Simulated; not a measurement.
## Molecular dynamics of AlSi8Cl3O16

input.yaml

```yaml
accuracy: low
crystal:
  lattice:
    - [5.878037, 0.0, 0.0]
    - [0.0, 5.3204, 0.0]
    - [0.0, 0.0, 15.748866]
  atoms:
    - { symbol: Si, position: [0.0, 0.0, 0.0634966] }
    - { symbol: Si, position: [0.5, 0.25, 0.0634966] }
    - { symbol: O, position: [-0.03178144, 0.01200974, 0.17637166] }
    - { symbol: O, position: [0.1921, 0.25, 0.0634966] }
    - { symbol: O, position: [0.49314041, -0.01733937, 0.13862847] }
    - { symbol: O, position: [0.8079, 0.25, 0.0634966] }
    - { symbol: Si, position: [0.45450326, -0.02063686, 0.26743221] }
    - { symbol: Si, position: [-0.04861565, 0.24123585, 0.26078475] }
    - { symbol: O, position: [0.38563776, -0.05201983, 0.37924216] }
    - { symbol: O, position: [0.64221173, 0.23727062, 0.26544136] }
    - { symbol: O, position: [-0.0306057, -0.01884145, 0.32312953] }
    - { symbol: O, position: [0.26968815, 0.23457951, 0.2545438] }
    - { symbol: Si, position: [0.0, 0.5, 0.0634966] }
    - { symbol: Si, position: [0.5, 0.75, 0.0634966] }
    - { symbol: O, position: [-0.02799341, 0.47334185, 0.17525754] }
    - { symbol: O, position: [0.1921, 0.75, 0.0634966] }
    - { symbol: O, position: [0.50917761, 0.50685287, 0.12235508] }
    - { symbol: O, position: [0.8079, 0.75, 0.0634966] }
    - { symbol: Si, position: [0.42804552, 0.49282887, 0.29319137] }
    - { symbol: Si, position: [-0.04889419, 0.74100842, 0.253253] }
    - { symbol: O, position: [0.36552242, 0.44934446, 0.38623429] }
    - { symbol: O, position: [0.65218817, 0.75896503, 0.26865817] }
    - { symbol: O, position: [-0.06831178, 0.49749133, 0.33092727] }
    - { symbol: O, position: [0.26345722, 0.72281547, 0.25238455] }
    - { symbol: Al, position: [0.13171136, 0.69063304, 0.41053206] }
    - { symbol: Cl, position: [0.05053169, 0.40358642, 0.53314339] }
    - { symbol: Cl, position: [0.59555198, 0.93293062, 0.45838615] }
    - { symbol: Cl, position: [0.06246051, 0.90902226, 0.53169165] }
basis:
  ecutwfc: 420.0
kpoints:
  mp_grid: { grid: [2, 2, 1] }
hamiltonian:
  xc: pbe
  pseudopotentials: { kind: paw, paw: { folder: soft_1 } }
scf:
  occupations: { method: fermi_dirac, width: 0.05 }
  lower_state_search: "off"
md:
  timestep: 1
  n_steps: 300
  ensemble: nve
  temperature: 1800.0
  initial_velocities: maxwell_boltzmann
  seed: 119348
  constraints: [{ sites: [0, 1, 3, 5, 12, 13, 15, 17] }]
```

Run as:

```bash
$ dft run input.yaml --threads 2 --pin off --max-ram 5120MiB --backend cpu --events-out ev --progress --plain --runs-dir out
```

It goes on from the last frame of an earlier run, with new velocities.

Output, in part (step lines):

```
md step     0: t =     0.00 fs  T =  1800.0 K  F+E_penalty+E_count = -17953.10267138 eV  E_kin = 4.653360 eV  conserved = -17948.44931142 eV  (21 SCF iters)
md step     1: t =     1.00 fs  T =  1799.7 K  F+E_penalty+E_count = -17953.10215922 eV  E_kin = 4.652612 eV  conserved = -17948.44954750 eV  (12 SCF iters)
md step     2: t =     2.00 fs  T =  1797.3 K  F+E_penalty+E_count = -17953.09612720 eV  E_kin = 4.646303 eV  conserved = -17948.44982450 eV  (12 SCF iters)
md step     3: t =     3.00 fs  T =  1791.1 K  F+E_penalty+E_count = -17953.08043690 eV  E_kin = 4.630329 eV  conserved = -17948.45010812 eV  (12 SCF iters)
md step     4: t =     4.00 fs  T =  1779.5 K  F+E_penalty+E_count = -17953.05086158 eV  E_kin = 4.600473 eV  conserved = -17948.45038839 eV  (12 SCF iters)
md step     5: t =     5.00 fs  T =  1761.0 K  F+E_penalty+E_count = -17953.00328647 eV  E_kin = 4.552617 eV  conserved = -17948.45066992 eV  (6 SCF iters)
md step     6: t =     6.00 fs  T =  1734.0 K  F+E_penalty+E_count = -17952.93369636 eV  E_kin = 4.482737 eV  conserved = -17948.45095934 eV  (6 SCF iters)
md step     7: t =     7.00 fs  T =  1696.9 K  F+E_penalty+E_count = -17952.83816753 eV  E_kin = 4.386929 eV  conserved = -17948.45123805 eV  (8 SCF iters)
[... lines left out ...]
md step   300: t =   300.00 fs  T =  1083.5 K  F+E_penalty+E_count = -17951.24999894 eV  E_kin = 2.800960 eV  conserved = -17948.44903854 eV  (11 SCF iters)
```

The steps, from the saved trajectory:

```tsv
time (fs)	T (K)	potential energy less start (eV)	conserved less start (meV/atom)
0	1800	0.000	0.00
10	1517	0.729	-0.06
20	1018	2.022	0.06
30	1112	1.781	0.05
40	1161	1.650	-0.01
50	1121	1.757	0.08
60	1737	0.159	-0.13
70	1352	1.158	0.04
80	1224	1.487	-0.07
90	951	2.198	0.10
100	1651	0.383	-0.11
110	1513	0.743	0.02
120	1570	0.594	-0.04
130	1413	1.000	-0.04
140	1082	1.856	0.01
150	1156	1.665	0.02
160	1553	0.638	-0.02
170	1667	0.342	-0.12
180	1289	1.320	-0.02
190	1165	1.644	0.08
200	1507	0.757	-0.07
210	1603	0.506	-0.09
220	1164	1.645	0.06
230	1234	1.463	-0.03
240	1448	0.910	0.02
250	1547	0.651	-0.08
260	1283	1.335	-0.02
270	1323	1.233	-0.01
280	1194	1.566	0.00
290	1026	2.001	-0.02
300	1083	1.853	0.01
```

All steps were run. The conserved energy stayed within 0.17 meV per atom of its start (net change 0.0097 meV per atom), so the integration is sound. A run of 0.3 ps of so small a system gives no equilibrium averages. Limits of this set-up: coarse k mesh, thin slab, slab without dipole correction, no dispersion correction for a molecule that may bind weakly, a typed lattice constant that wasn't relaxed here, low accuracy level.

Mean squared displacements from the first frame to the last: Si 0.16 Å², O 0.19 Å², Al 1.81 Å², Cl 1.44 Å².

Last frame:

```xyz
28
Lattice="5.8780 0.0000 0.0000 0.0000 5.3204 0.0000 0.0000 0.0000 15.7489" Properties=species:S:1:pos:R:3
Si 0.000 0.000 1.000
Si 2.939 1.330 1.000
O 0.048 0.019 2.752
O 1.129 1.330 1.000
O 3.080 0.024 2.106
O 4.749 1.330 1.000
Si 3.153 0.086 4.425
Si 0.334 1.309 4.188
O 3.089 -0.109 6.307
O 4.291 1.286 4.116
O 0.230 0.020 5.148
O 1.984 1.407 4.061
Si 0.000 2.660 1.000
Si 2.939 3.990 1.000
O 0.179 2.763 3.013
O 1.129 3.990 1.000
O 2.787 2.678 2.155
O 4.749 3.990 1.000
Si 3.069 2.673 4.574
Si 0.192 3.990 4.082
O 2.525 2.534 6.024
O 4.201 3.809 4.315
O 0.085 2.700 5.567
O 2.034 4.109 4.157
Al 1.161 2.529 7.054
Cl 1.548 1.676 8.954
Cl 4.269 5.480 7.421
Cl 1.178 4.172 8.850
```

Time of the run: 25 min on 2 threads of Arm Neoverse V1, with other jobs on the host, peak memory 1 GiB.
